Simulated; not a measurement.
# CH10FNSi: the cost of one run

Computed with an electronic-structure code, Gaussian basis. Level: PBE0-D4, def2-SVP first, then def2-TZVP.

190 further runs of the same task are left out: 190 set aside as unsound or not needed.

**1. The system as given**

The guess: 14 atoms, charge 0, spin multiplicity 1.

Atoms are counted from 1 here; the program's logs count them from 0.

Bond lengths: Si1–H3 1.459 Å, Si1–H4 1.511 Å, Si1–C5 1.897 Å, Si1–N7 1.892 Å, C5–H10 1.086 Å, C5–H11 1.085 Å, C5–H12 1.086 Å, H6–N7 1.051 Å, N7–H13 1.014 Å, N7–H14 1.013 Å. Angles: H3–Si1–H4 97.7°, H3–Si1–C5 135.1°, H3–Si1–N7 111.4°, H4–Si1–C5 100.0°, H4–Si1–N7 92.1°, C5–Si1–N7 108.9°, Si1–C5–H10 111.8°, Si1–C5–H11 109.5°, Si1–C5–H12 112.7°, H10–C5–H11 107.1°, H10–C5–H12 108.4°, H11–C5–H12 107.2°, Si1–N7–H6 111.0°, Si1–N7–H13 111.2°, Si1–N7–H14 110.2°, H6–N7–H13 108.2°, H6–N7–H14 107.6°, H13–N7–H14 108.4°.

As a file:

| atom | x (Å) | y (Å) | z (Å) |
| --- | --- | --- | --- |
| Si1 | -0.60760 | -0.41370 | -0.61450 |
| H2 | 1.11530 | -1.09420 | -0.04580 |
| H3 | -0.85230 | -1.83370 | -0.84480 |
| H4 | -2.00220 | 0.08250 | -0.91600 |
| C5 | 0.41410 | 0.93090 | -1.47820 |
| H6 | 0.13090 | -0.14020 | 1.72900 |
| N7 | -0.77230 | 0.02590 | 1.21880 |
| H8 | 1.59430 | -1.00500 | 0.86520 |
| F9 | 1.60370 | -0.59950 | 2.10770 |
| H10 | -0.21070 | 1.74090 | -1.84340 |
| H11 | 0.91840 | 0.50500 | -2.33890 |
| H12 | 1.18000 | 1.35320 | -0.83480 |
| H13 | -1.03030 | 0.99850 | 1.34050 |
| H14 | -1.48140 | -0.55040 | 1.65500 |

Distances that are to change: Si1–N7 1.89 Å, H6–F9 1.59 Å, H2–H8 1.03 Å, Si1–H2 1.94 Å, H6–N7 1.05 Å, H8–F9 1.31 Å.

**2. Relaxing the guess with the reacting distances held**

The input, hold/in.yaml:

```yaml
crystal:
  periodic: [false, false, false]
  atoms:
    - {symbol: Si, position_ang: [-0.607600, -0.413700, -0.614500]}
    - {symbol: H, position_ang: [1.115300, -1.094200, -0.045800]}
    - {symbol: H, position_ang: [-0.852300, -1.833700, -0.844800]}
    - {symbol: H, position_ang: [-2.002200, 0.082500, -0.916000]}
    - {symbol: C, position_ang: [0.414100, 0.930900, -1.478200]}
    - {symbol: H, position_ang: [0.130900, -0.140200, 1.729000]}
    - {symbol: N, position_ang: [-0.772300, 0.025900, 1.218800]}
    - {symbol: H, position_ang: [1.594300, -1.005000, 0.865200]}
    - {symbol: F, position_ang: [1.603700, -0.599500, 2.107700]}
    - {symbol: H, position_ang: [-0.210700, 1.740900, -1.843400]}
    - {symbol: H, position_ang: [0.918400, 0.505000, -2.338900]}
    - {symbol: H, position_ang: [1.180000, 1.353200, -0.834800]}
    - {symbol: H, position_ang: [-1.030300, 0.998500, 1.340500]}
    - {symbol: H, position_ang: [-1.481400, -0.550400, 1.655000]}
basis:
  gaussian: {orbitals: def2-SVP}
hamiltonian: {xc: pbe0, dispersion: d4}
relax: {f_tol: 0.04, max_steps: 150, escape_saddle: false, constraints: [{distance: [0, 6]}, {distance: [5, 8]}, {distance: [1, 7]}, {distance: [0, 1]}, {distance: [5, 6]}, {distance: [7, 8]}]}
```

Command:

```sh
dft run in.yaml --threads 8 --pin off --events-out ev --progress --plain --max-ram 19148MiB
```

**Question.** How long does this run take on 8 threads of Arm Neoverse V2, shared host?

About 17 s.
